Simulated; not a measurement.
# CoSi2: relaxing cell and atoms, part 3 of 4

Aim: for CoSi2, 4 runs in a chain (relaxing cell and atoms).

DFT r2SCAN, scalar-relativistic, plane waves, PAW.

### Step 4. Relaxing cell and atoms

It takes the final geometry of step 2: the cell is strained.

The input, input.yaml:

```yaml
crystal:
  lattice:
    - [5.3681308816, 0.0, 0.0]
    - [0.0, 5.3681308816, 0.0]
    - [0.0, 0.0, 5.2724612223]
  atoms:
    - { symbol: Co, position: [0.0, 0.0, 0.0] }
    - { symbol: Co, position: [0.0, 0.5, 0.5] }
    - { symbol: Co, position: [0.5, 0.0, 0.5] }
    - { symbol: Co, position: [0.5, 0.5, 0.0] }
    - { symbol: Si, position: [0.25, 0.25, 0.25] }
    - { symbol: Si, position: [0.75, 0.75, 0.75] }
    - { symbol: Si, position: [0.25, 0.75, 0.75] }
    - { symbol: Si, position: [0.75, 0.25, 0.25] }
    - { symbol: Si, position: [0.75, 0.25, 0.75] }
    - { symbol: Si, position: [0.25, 0.75, 0.25] }
    - { symbol: Si, position: [0.75, 0.75, 0.25] }
    - { symbol: Si, position: [0.25, 0.25, 0.75] }
scf:
  occupations: { method: methfessel_paxton, width: 0.1 }
output:
  forces: true
  stress: true
  eigenvalues: true
kpoints:
  mp_grid: { grid: [10, 10, 10] }
hamiltonian:
  xc: r2scan
relax:
  f_tol: 0.005
  adjacent_minimum: "off"
  cell: { stress_tol: 0.03, fix: [a, b, angles] }
```

Run with:

```bash
dft run input.yaml --threads 4 --pin off --max-ram 10240MiB --backend cpu --events-out ev --progress --plain --runs-dir out
```

Standard output:

```text
Warning: RAYON_NUM_THREADS=4 ignored (pool sized by the plan → 4); use --threads N
Engine: dft, x86_64-unknown-linux-gnu
Pseudopotentials: kind: paw
Pseudopotential: Co, paw, valence charge 17, recommended cutoff 500 eV (meta_gga), Co.paw
Pseudopotential: Si, paw, valence charge 4, recommended cutoff 500 eV (meta_gga), Si.paw
Functional definition: r2SCAN
  parameter k0 = 0.174
  parameter k1 = 0.065
  parameter a1 = 4.9479
  exchange = r2scan_x(k0 = k0, k1 = k1, a1 = a1)
  correlation = r2scan_c
Crystal: 12 atoms, lattice volume = 151.936 Å³
Basis set: ecut = 500 eV, 3855 PW (Γ), exchange–correlation on 160×160×160 points (64 copies of the dense FFT grid, shifted against one another)
Bands: 62, of which v1, the nominal top of the filled ones, is band 50 counted from 1 (49 counted from 0)
Symmetry: 64 space group operations
Space group: I4/mmm (ITA 139), of the structure as read, at distance tolerance 5.3e-5 Å
k-points: 126 of 1000
Non-local potential: Co, projectors of the file, l = 0: 3, l = 1: 2, l = 2: 3, l = 3: 1
Non-local potential: Si, projectors of the file, l = 0: 2, l = 1: 2, l = 2: 2
PAW form: soft (Blöchl's): semilocal exchange-correlation on the pseudo side does not see the compensation charge
PAW frozen core: Co, regenerated for the run's functional (the file was generated under x = pbe(κ = 0.804, μ = 0.2195149727645171), c = pbe(β = 0.06672455060314922))
PAW frozen core: Si, regenerated for the run's functional (the file was generated under x = pbe(κ = 0.804, μ = 0.2195149727645171), c = pbe(β = 0.06672455060314922))
PAW one-centre angular grid: Co, 590 points (default); XC on 160 Gauss nodes
PAW one-centre angular grid: Si, 302 points (default); XC on 160 Gauss nodes
Initial density: superposition of atomic densities (neutral atoms: chi_scale 0, normalization atom), corrected by the library's trained network
Initial wavefunctions: pseudopotential atomic-orbital guess
Functional: x = r2scan, c = r2scan; τ floored in thin density (d = 2e-4 eV/Å³)
SCF iter   1: F=—  HF=-25643.246782 eV  |F-HF|=—  |Δ(HF+E_count)|=         —  Δρ=1.80e-2  dr2=3.81e-1  dr2_τ=2.70e-1  ethr=1.77e-3  ⟨swp⟩=7.6  Hψ=33011  notcnv=0  defer=99
preconditioner: auto → Kerker (q_TF=auto, 2.545 Å⁻¹)  [metal: Δε(μ)=0.007 eV  Ē_g=7.575 eV  σ=0.100 eV  W_gap=0.06  n_scr=32 (ndim 8)  ℏωp=24.8 eV  f_vac=0.003  D(μ)=3.24/eV (n_scr^D=18)]
SCF iter   2: F=—  HF=-25643.596373 eV  |F-HF|=—  |Δ(HF+E_count)|=   3.50e-1  S|Δr|=    0.00e0  Δρ=1.87e-2  dr2=3.24e-1  dr2_τ=1.84e-3  ethr=3.81e-4  ⟨swp⟩=2.2  Hψ=14292  notcnv=0  defer=631
SCF iter   3: F=—  HF=-25643.557206 eV  |F-HF|=—  |Δ(HF+E_count)|=   3.92e-2  S|Δr|=    0.00e0  Δρ=5.96e-3  dr2=4.50e-2  dr2_τ=2.64e-4  ethr=3.24e-4  ⟨swp⟩=2.0  Hψ=10897  notcnv=0  defer=631
SCF iter   4: F=—  HF=-25643.555100 eV  |F-HF|=—  |Δ(HF+E_count)|=   2.11e-3  S|Δr|=    0.00e0  Δρ=1.42e-3  dr2=2.33e-3  dr2_τ=1.07e-4  ethr=4.50e-5  ⟨swp⟩=2.1  Hψ=9118  notcnv=0  defer=631
SCF iter   5: F=—  HF=-25643.555240 eV  |F-HF|=—  |Δ(HF+E_count)|=   1.40e-4  S|Δr|=    0.00e0  Δρ=1.65e-3  dr2=2.82e-3  dr2_τ=1.18e-4  ethr=2.33e-6  ⟨swp⟩=2.0  Hψ=11130  notcnv=0  defer=631
SCF iter   6: F=—  HF=-25643.554988 eV  |F-HF|=—  |Δ(HF+E_count)|=   2.51e-4  S|Δr|=    0.00e0  Δρ=1.92e-4  dr2=3.31e-5  dr2_τ=7.29e-6  ethr=2.33e-6  ⟨swp⟩=2.0  Hψ=9304  notcnv=0  defer=631
SCF iter   7: F=—  HF=-25643.555013 eV  |F-HF|=—  |Δ(HF+E_count)|=   2.46e-5  S|Δr|=    0.00e0  Δρ=8.87e-5  dr2=9.81e-6  dr2_τ=3.42e-7  ethr=3.31e-8  ⟨swp⟩=2.0  Hψ=12042  notcnv=0  defer=631
SCF iter   8: F=—  HF=-25643.555015 eV  |F-HF|=—  |Δ(HF+E_count)|=   1.76e-6  S|Δr|=    0.00e0  Δρ=3.62e-5  dr2=1.47e-6  dr2_τ=5.59e-8  ethr=9.81e-9  ⟨swp⟩=2.4  Hψ=12246  notcnv=0  defer=631
SCF iter   9: F=-25643.555015 eV  HF=-25643.555015 eV  |F-HF|=3.29e-8  |Δ(HF+E_count)|=   6.61e-8  S|Δr|=    0.00e0  Δρ=6.52e-6  dr2=5.01e-8  dr2_τ=3.10e-9  ethr=1.00e-10  ⟨swp⟩=11.2  Hψ=35538  notcnv=0
SCF 1 converged in 9 iterations: F = -25643.555015 eV  dr2 = 5.01e-8
relax step   1: F+E_penalty+E_count = -25643.55501453 eV  Δ(F+E_penalty+E_count) = +0.000e0 eV  max|allowed force component| = 7.664e-18 eV/Å  Δτ_max = 0.0000 Å  P = -2.258 GPa  Ω = 151.936 Å³  fix = [a, b, alpha, beta, gamma]  reactions: a -2.914, b -2.914 GPa  (9 SCF iters, dr2 threshold 1.00e-7 eV, accepted)
Crystal: 12 atoms, lattice volume = 151.648 Å³
Initial density: handed on by an earlier stage of this run
Initial wavefunctions: those handed on with the density
iter 1 solved again at ethr=4.84e-8 eV; its pass at ethr=3.10e-3 eV (dr2=4.84e-5 eV) is discarded
SCF iter   1: F=—  HF=-25643.555833 eV  |F-HF|=—  |Δ(HF+E_count)|=         —  Δρ=2.22e-4  dr2=5.01e-5  dr2_τ=8.65e-4  ethr=4.84e-8  ⟨swp⟩=3.3  Hψ=37899  notcnv=0
preconditioner: auto → Kerker (q_TF=auto, 2.545 Å⁻¹)  [metal: Δε(μ)=0.010 eV  Ē_g=7.552 eV  σ=0.100 eV  W_gap=0.09  n_scr=32 (ndim 8)  ℏωp=24.9 eV  f_vac=0.000  D(μ)=3.50/eV (n_scr^D=26)]
SCF iter   2: F=—  HF=-25643.556329 eV  |F-HF|=—  |Δ(HF+E_count)|=   4.97e-4  S|Δr|=    0.00e0  Δρ=1.71e-4  dr2=3.82e-5  dr2_τ=5.33e-7  ethr=4.84e-8  ⟨swp⟩=2.0  Hψ=14143  notcnv=0
SCF iter   3: F=—  HF=-25643.556336 eV  |F-HF|=—  |Δ(HF+E_count)|=   6.39e-6  S|Δr|=    0.00e0  Δρ=2.21e-4  dr2=4.44e-5  dr2_τ=4.38e-7  ethr=3.82e-8  ⟨swp⟩=2.0  Hψ=10720  notcnv=0
SCF iter   4: F=—  HF=-25643.556332 eV  |F-HF|=—  |Δ(HF+E_count)|=   3.62e-6  S|Δr|=    0.00e0  Δρ=4.19e-5  dr2=4.04e-6  dr2_τ=1.25e-7  ethr=3.82e-8  ⟨swp⟩=2.0  Hψ=10194  notcnv=0
SCF iter   5: F=-25643.556332 eV  HF=-25643.556332 eV  |F-HF|=2.20e-8  |Δ(HF+E_count)|=   1.76e-7  S|Δr|=    0.00e0  Δρ=2.39e-5  dr2=6.20e-7  dr2_τ=2.02e-8  ethr=1.20e-9  ⟨swp⟩=2.9  Hψ=28630  notcnv=0
SCF 2 converged in 5 iterations: F = -25643.556332 eV  dr2 = 6.20e-7
relax step   2: F+E_penalty+E_count = -25643.55633200 eV  Δ(F+E_penalty+E_count) = -1.317e-3 eV  max|allowed force component| = 2.602e-17 eV/Å  Δτ_max = 0.0000 Å  P = -1.898 GPa  Ω = 151.648 Å³  energy of the carried Pulay correction = +8.791e-5 eV  fix = [a, b, alpha, beta, gamma]  reactions: a -2.635, b -2.635 GPa  (5 SCF iters, dr2 threshold 1.20e-6 eV, accepted)
Crystal: 12 atoms, lattice volume = 151.414 Å³
Basis set: ecut = 500 eV, 3839 PW (Γ), exchange–correlation on 160×160×160 points (64 copies of the dense FFT grid, shifted against one another)
iter 1 solved again at ethr=3.65e-8 eV; its pass at ethr=3.10e-3 eV (dr2=3.65e-5 eV) is discarded
SCF iter   1: F=—  HF=-25643.556379 eV  |F-HF|=—  |Δ(HF+E_count)|=         —  Δρ=1.88e-4  dr2=3.78e-5  dr2_τ=5.74e-4  ethr=3.65e-8  ⟨swp⟩=3.3  Hψ=37591  notcnv=0
preconditioner: auto → Kerker (q_TF=auto, 2.546 Å⁻¹)  [metal: Δε(μ)=0.004 eV  Ē_g=7.562 eV  σ=0.100 eV  W_gap=0.04  n_scr=32 (ndim 8)  ℏωp=24.9 eV  f_vac=0.000  D(μ)=3.47/eV (n_scr^D=18)]
SCF iter   2: F=—  HF=-25643.556708 eV  |F-HF|=—  |Δ(HF+E_count)|=   3.29e-4  S|Δr|=    0.00e0  Δρ=1.44e-4  dr2=2.91e-5  dr2_τ=3.83e-7  ethr=3.65e-8  ⟨swp⟩=2.0  Hψ=14130  notcnv=0
SCF iter   3: F=—  HF=-25643.556713 eV  |F-HF|=—  |Δ(HF+E_count)|=   4.95e-6  S|Δr|=    0.00e0  Δρ=2.13e-4  dr2=4.16e-5  dr2_τ=3.54e-7  ethr=2.91e-8  ⟨swp⟩=2.0  Hψ=10740  notcnv=0
SCF iter   4: F=—  HF=-25643.556710 eV  |F-HF|=—  |Δ(HF+E_count)|=   3.58e-6  S|Δr|=    0.00e0  Δρ=3.13e-5  dr2=2.47e-6  dr2_τ=9.09e-8  ethr=2.91e-8  ⟨swp⟩=2.0  Hψ=10334  notcnv=0
SCF iter   5: F=-25643.556710 eV  HF=-25643.556709 eV  |F-HF|=2.95e-8  |Δ(HF+E_count)|=   4.43e-8  S|Δr|=    0.00e0  Δρ=1.75e-5  dr2=3.55e-7  dr2_τ=1.61e-8  ethr=4.52e-10  ⟨swp⟩=3.5  Hψ=29220  notcnv=0
the search or the solves at the SCF's close seem to have found levels that the self-consistency loop had missed (the run counts 1). By its estimate they hold under 1e-12 electrons; where the run keeps them, the occupations were computed again with them
SCF 3 converged in 5 iterations: F = -25643.556710 eV  dr2 = 3.55e-7
relax step   3: F+E_penalty+E_count = -25643.55670951 eV  Δ(F+E_penalty+E_count) = -3.775e-4 eV  max|allowed force component| = 6.679e-17 eV/Å  Δτ_max = 0.0000 Å  P = -1.600 GPa  Ω = 151.414 Å³  energy of the carried Pulay correction = +1.598e-4 eV  fix = [a, b, alpha, beta, gamma]  reactions: a -2.404, b -2.404 GPa  (5 SCF iters, dr2 threshold 4.52e-7 eV, accepted)
Initial wavefunctions: pseudopotential atomic-orbital guess (no wavefunctions were taken with the density)
iter 1 solved again at ethr=3.42e-6 eV; its pass at ethr=3.10e-3 eV (dr2=3.42e-3 eV) is discarded
SCF iter   1: F=—  HF=-25643.556553 eV  |F-HF|=—  |Δ(HF+E_count)|=         —  Δρ=2.26e-5  dr2=4.73e-7  dr2_τ=1.23e-7  ethr=3.42e-6  ⟨swp⟩=3.0  Hψ=51655  notcnv=0
eigensolver tolerance schedule: the retry pair's looser diagonalisation over-reported the residual by 7229.27 of it (diagonalisation noise at an unbounded share of the residual, at the tolerance the schedule requests for it); recorded, not acted on — ethr = c·dr2/N_el stays at c = 1.0e-1
preconditioner: auto → Kerker (q_TF=auto, 2.546 Å⁻¹)  [metal: Δε(μ)=0.004 eV  Ē_g=7.562 eV  σ=0.100 eV  W_gap=0.03  n_scr=32 (ndim 8)  ℏωp=24.9 eV  f_vac=0.000  D(μ)=3.47/eV (n_scr^D=18)]
SCF iter   2: F=—  HF=-25643.556551 eV  |F-HF|=—  |Δ(HF+E_count)|=   1.60e-6  S|Δr|=    0.00e0  Δρ=1.34e-5  dr2=2.23e-7  dr2_τ=1.45e-8  ethr=4.73e-10  ⟨swp⟩=2.7  Hψ=15557  notcnv=0
SCF iter   3: F=—  HF=-25643.556551 eV  |F-HF|=—  |Δ(HF+E_count)|=   2.64e-8  S|Δr|=    0.00e0  Δρ=3.51e-6  dr2=2.18e-8  dr2_τ=8.64e-10  ethr=2.23e-10  ⟨swp⟩=3.0  Hψ=12855  notcnv=0
SCF iter   4: F=—  HF=-25643.556551 eV  |F-HF|=—  |Δ(HF+E_count)|=   4.83e-9  S|Δr|=    0.00e0  Δρ=1.87e-6  dr2=6.91e-9  dr2_τ=1.36e-10  ethr=2.18e-11  ⟨swp⟩=2.0  Hψ=13834  notcnv=0
SCF iter   5: F=—  HF=-25643.556551 eV  |F-HF|=—  |Δ(HF+E_count)|=   4.51e-9  S|Δr|=    0.00e0  Δρ=5.38e-6  dr2=3.00e-8  dr2_τ=2.66e-10  ethr=6.91e-12  ⟨swp⟩=2.0  Hψ=13620  notcnv=0  recentre
SCF iter   6: F=—  HF=-25643.556551 eV  |F-HF|=—  |Δ(HF+E_count)|=   3.94e-9  S|Δr|=    0.00e0  Δρ=1.72e-6  dr2=2.89e-9  dr2_τ=4.27e-11  ethr=6.91e-12  ⟨swp⟩=2.7  Hψ=14850  notcnv=0
SCF iter   7: F=-25643.556551 eV  HF=-25643.556551 eV  |F-HF|=1.09e-11  |Δ(HF+E_count)|=  4.00e-11  S|Δr|=    0.00e0  Δρ=9.72e-8  dr2=8.61e-12  dr2_τ=5.96e-13  ethr=1.00e-12  ⟨swp⟩=6.0  Hψ=35897  notcnv=0
SCF 4 converged in 7 iterations: F = -25643.556551 eV  dr2 = 8.61e-12
relax step   4: F+E_penalty+E_count = -25643.55655148 eV  Δ(F+E_penalty+E_count) = +1.580e-4 eV  max|allowed force component| = 6.852e-17 eV/Å  Δτ_max = 0.0000 Å  P = -1.600 GPa  Ω = 151.414 Å³  fix = [a, b, alpha, beta, gamma]  reactions: a -2.404, b -2.404 GPa  stress off target by 6.57e-3 GPa on what of the cell is left free  SCF on the basis re-selected at this cell (its energy is not comparable with the rows above)  (7 SCF iters)
basis re-selected at this cell: Δ(F+E_penalty+E_count) = +1.580e-4 eV, ΔP = -0.000 GPa vs the last step (what re-selecting the basis moved, of the pressure what is left beyond the Pulay correction that the steps carried, after the strain that the cell walked since its last selection, with what the two solves' SCF thresholds leave and, on support functions, any second-order correction that the steps lacked; it is no measure of the basis error at this ecutwfc). This SCF's stress stands 6.57e-3 GPa from its target on what of the cell is left free (relax.cell.stress_tol is 3.00e-2 GPa) and its largest allowed force component is 6.85e-17 eV/Å (relax.f_tol is 5.00e-3 eV/Å): within both
SCF converged after 7 iterations
Stability not checked: this state was not tested for a lower state beside it, because cold or Methfessel-Paxton smearing, or corrected tetrahedra, fill the levels in a way that the test cannot read (fill_not_monotonic; see scf.lower_state_search)
Free energy (F): -25643.556551 eV
Harris-Foulkes:  -25643.556551 eV  (|F-HF|=1.09e-11)
Internal energy: -25643.556878 eV  (E = F + TS)
E sigma→0 (E₀):  -25643.556633 eV
Entropy (-TS):   0.000326 eV (0.027 meV/atom)
Fermi energy:    13.005121 eV
--- Per-component energies (eV) ---
  E_band       = -1214.066587
  E_kinetic    = 2199.034587
  E_local      = -16335.431170  (includes V_loc(G=0)·N_el)
  E_nonlocal   = 2006.903088
  E_hartree    = 7126.571045
  E_xc         = -1062.957139
  E_vxc        = -1352.202029  (∫ρ·V_xc dr)
  E_paw        = -10256.185017  (= ΣΔE_a)
  E_vpaw       = -2064.047048  (= ΣTr[D̂ρ^β])
  E_aug_tail   = 0.000193  (compensation charges beyond the density's cutoff)
  E_vtau       = 78.533390  (kinetic-family band-sum trace: ∫τ·v_τ [+ j·A + Jᵃ·Aᵃ] dr)
  E_ewald      = -9319.700178
  E_core_change = -1.792289  (= ΣΔE_core)
  E_smearing   = 0.000326  (= −TS)
  E_closure    = -0.000000  (closes the sum)
  Σ components = -25643.556551   (vs F -25643.556551, Δ=0.00e0)
--- Forces (eV/Å), atoms counted from 1 ---
  atom   1  Co    -0.00000000    -0.00000000    -0.00000000
  atom   2  Co    -0.00000000     0.00000000    -0.00000000
  atom   3  Co     0.00000000    -0.00000000    -0.00000000
  atom   4  Co     0.00000000     0.00000000    -0.00000000
  atom   5  Si     0.00000000    -0.00000000     0.00000000
  atom   6  Si    -0.00000000     0.00000000    -0.00000000
  atom   7  Si     0.00000000    -0.00000000     0.00000000
  atom   8  Si    -0.00000000     0.00000000    -0.00000000
  atom   9  Si     0.00000000    -0.00000000     0.00000000
  atom  10  Si    -0.00000000     0.00000000    -0.00000000
  atom  11  Si     0.00000000    -0.00000000     0.00000000
  atom  12  Si    -0.00000000     0.00000000    -0.00000000
  max |Σ_I F_I| component: 1.04e-17 eV/Å
--- Stress (GPa, compression-positive) ---
       -2.403642       0.000000      -0.000000
        0.000000      -2.403642       0.000000
       -0.000000       0.000000       0.006566
  P = ⅓ Tr σ = -1.6002 GPa (-16.002 kbar)
--- Band table (eV; the first three rows and the last of 126) ---
  k-point 0: bands = ["-85.1927", "-85.1926", "-85.1926", "-85.1926", "-47.0694", "-47.0694", "-47.0677", "-47.0677", "-47.0674", "-47.0674", "-47.0664", "-47.0664", "-47.0462", "-47.0443", "-47.0443", "-47.0432", "-0.8934", "3.3831", "3.3831", "3.7261", "5.3369", "5.3369", "5.3536", "6.1572", "6.4371", "6.4371", "8.6333", "8.7396", "8.7396", "8.9866", "8.9866", "8.9936", "8.9936", "9.2538", "9.2538", "10.9044", "10.9330", "10.9330", "10.9650", "10.9650", "11.0146", "11.0212", "11.0481", "11.0481", "11.0812", "11.0812", "11.5680", "11.6004", "11.6004", "14.4287", "14.8199", "14.9758", "14.9758", "16.1320", "16.2434", "16.2434", "16.5125", "16.5125", "16.5490", "16.7578", "16.8403", "16.8403"]
  k-point 1: bands = ["-85.1926", "-85.1926", "-85.1926", "-85.1926", "-47.0694", "-47.0694", "-47.0676", "-47.0676", "-47.0675", "-47.0675", "-47.0665", "-47.0665", "-47.0461", "-47.0443", "-47.0443", "-47.0432", "-0.8375", "3.2777", "3.4269", "3.4269", "5.3896", "5.3896", "5.8668", "6.1998", "6.2607", "6.2607", "8.5378", "8.7385", "8.7385", "8.9668", "8.9668", "8.9768", "8.9768", "9.1695", "9.1695", "10.9196", "10.9653", "10.9653", "10.9688", "11.0715", "11.0715", "11.0811", "11.1088", "11.1088", "11.1267", "11.1267", "11.5507", "11.6452", "11.6452", "14.4639", "14.8164", "15.0495", "15.0495", "15.7068", "15.7068", "16.1422", "16.3926", "16.3926", "16.5761", "16.6983", "17.7249", "17.7249"]
  k-point 2: bands = ["-85.1926", "-85.1926", "-85.1926", "-85.1926", "-47.0692", "-47.0692", "-47.0676", "-47.0676", "-47.0675", "-47.0675", "-47.0666", "-47.0666", "-47.0459", "-47.0443", "-47.0443", "-47.0435", "-0.6704", "2.5115", "3.5577", "3.5577", "5.5470", "5.5470", "5.8483", "5.8483", "6.3265", "6.8165", "8.2802", "8.4023", "8.4023", "8.7364", "8.7364", "8.9174", "8.9174", "9.5702", "9.5702", "10.8268", "10.9641", "10.9662", "10.9662", "11.0394", "11.0394", "11.2671", "11.3239", "11.3239", "11.3521", "11.3521", "11.5007", "11.8282", "11.8282", "14.5421", "14.8060", "14.8385", "14.8385", "15.2810", "15.2810", "16.0016", "16.1763", "16.8451", "16.8451", "17.1439", "18.0236", "18.7940"]
  k-point 125: bands = ["-85.1926", "-85.1926", "-85.1926", "-85.1926", "-47.0686", "-47.0686", "-47.0686", "-47.0686", "-47.0670", "-47.0670", "-47.0670", "-47.0670", "-47.0444", "-47.0444", "-47.0444", "-47.0444", "2.6328", "2.6328", "2.6328", "2.6328", "3.2630", "3.2630", "3.2630", "3.2630", "9.1910", "9.1910", "9.1910", "9.1910", "9.2551", "9.2551", "9.2551", "9.2551", "10.7819", "10.7819", "10.7819", "10.7819", "11.3117", "11.3117", "11.3117", "11.3117", "11.3199", "11.3199", "11.3199", "11.3199", "12.3773", "12.3773", "12.3773", "12.3773", "12.5372", "12.5372", "12.5372", "12.5372", "16.2384", "16.2384", "16.2384", "16.2384", "16.6815", "16.6815", "16.6815", "16.6815", "16.7128", "16.7128"]
--- Relaxed structure (3 steps of the walk, 3 accepted, 1 SCFs on fresh bases) ---
  F+E_penalty+E_count = -25643.55655148 eV   max|allowed force component| = 6.852e-17 eV/Å   (the final SCF, on the basis selected at the relaxed cell)
  cell:  # Å, volume = 151.4138 Å³
    - [5.3681308816, -3.472973984131542e-128, 5.290914650393836e-129]
    - [-3.472973984131542e-128, 5.3681308816, -1.3584311941244413e-129]
    - [5.19662112194736e-129, -1.3342215292725958e-129, 5.254354132994542]
  atoms:
    - { symbol: Co, position: [1.282472192493173e-35, 1.5065581134353498e-36, -5.053529555787875e-37] }
    - { symbol: Co, position: [3.540119597946437e-36, 0.49999999999999994, 0.49999999999999994] }
    - { symbol: Co, position: [0.49999999999999994, 1.5065581134353498e-36, 0.49999999999999994] }
    - { symbol: Co, position: [0.49999999999999994, 0.49999999999999994, -7.907287422585734e-37] }
    - { symbol: Si, position: [0.24999999999999997, 0.24999999999999997, 0.24999999999999997] }
    - { symbol: Si, position: [0.75, 0.75, 0.7499999999999999] }
    - { symbol: Si, position: [0.24999999999999997, 0.75, 0.7499999999999999] }
    - { symbol: Si, position: [0.75, 0.24999999999999997, 0.24999999999999997] }
    - { symbol: Si, position: [0.75, 0.24999999999999997, 0.7499999999999999] }
    - { symbol: Si, position: [0.24999999999999997, 0.75, 0.24999999999999997] }
    - { symbol: Si, position: [0.75, 0.75, 0.24999999999999997] }
    - { symbol: Si, position: [0.24999999999999997, 0.24999999999999997, 0.7499999999999999] }
```

Wall time 5.1 min (4 threads of Intel Xeon Platinum 8375C at 2.90GHz (Ice Lake), shared host); peak memory 1.6 GiB.

Step by step:

| step | E - E(step 1) (eV/cell) | largest force component (eV/Å) | pressure (GPa) | volume (Å³) |
| --- | --- | --- | --- | --- |
| 1 | 0.0000 | 0.0000 | -2.26 | 151.94 |
| 2 | -0.0013 | 0.0000 | -1.90 | 151.65 |
| 3 | -0.0017 | 0.0000 | -1.60 | 151.41 |
| 4 | -0.0015 | 0.0000 | -1.60 | 151.41 |

Step 1 is the start. Step 4 repeats the geometry before it on a plane-wave basis chosen anew for that cell, so its energy need not be comparable with the rows above.

|  | before | after | change |
| --- | --- | --- | --- |
| a (Å) | 5.368 | 5.368 | 0.0 % |
| b (Å) | 5.368 | 5.368 | 0.0 % |
| c (Å) | 5.272 | 5.254 | -0.3 % |
| volume (Å³/atom) | 12.66 | 12.62 | -0.3 % |
| shortest distance (Å) | 2.311 | 2.308 | -0.1 % |
| space group (0.01 Å) | I4/mmm | I4/mmm | same |

The run keeps the 64 symmetry operations of the start, so it could not have lowered the symmetry.

(Part 3 of 4 ends here.)
